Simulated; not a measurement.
# ZrSe under changes of volume

One of the cells (18.938 Å³/atom); the others are scaled copies at fixed shape and fractional positions:

```xyz
2
Lattice="3.3583 0.0000 0.0000 0.0000 3.3583 0.0000 0.0000 0.0000 3.3583" Properties=species:S:1:pos:R:3 pbc="T T T"
Zr    0.0000    0.0000    0.0000
Se    1.6791    1.6791    1.6791
```

The cell was built by a generator and needn't be a form met in nature.

- Program: an electronic-structure code
- Functional: PBE
- Potentials or basis: all-electron LAPW, scalar-relativistic
- Cutoff: 214 eV (chosen from the basis error)
- Basis error allowed: 0.0005 eV/atom
- k mesh: 8 × 8 × 8
- Occupations: fermi-dirac, width 0.05 eV
- Spin: no spin polarisation

```tsv
volume (Å³/atom)	energy over the lowest point (meV/atom)	pressure (GPa)
17.801	?	?
18.180	12.84	5.5
18.559	3.20	2.7
18.938	0.00	0.1
19.317	2.58	-2.2
19.695	10.34	-4.3
20.074	22.74	-6.1
```

**Question.** What does the run at 17.801 Å³/atom give?

**Answer.** Energy over the lowest point 29.66 meV/atom; pressure 8.7 GPa.

Worked out: A Birch-Murnaghan fit of order 3 (a polynomial in V^(-2/3)) to the other rows has its minimum at 18.95 Å³/atom with B0 = V·E''(V) = 122 GPa and B' = 4.5. It gives 29.69 meV/atom at 17.801 Å³/atom, against the run's 29.66, and -dE/dV = 8.8 GPa, against 8.7.

Energies are extrapolated to zero smearing.

Cost: 7 timed runs behind this (PBE single point; inputs of 2 atoms) took 12 to 14 s of wall time each (median 13 s), on one thread of Arm Neoverse V1. Launch command: `dft run input.yaml --threads 1 --pin off --max-ram 3072MiB --backend cpu --events-out ev --progress --plain --runs-dir out`. The hosts were shared, so the times are rough. The program was a development build.
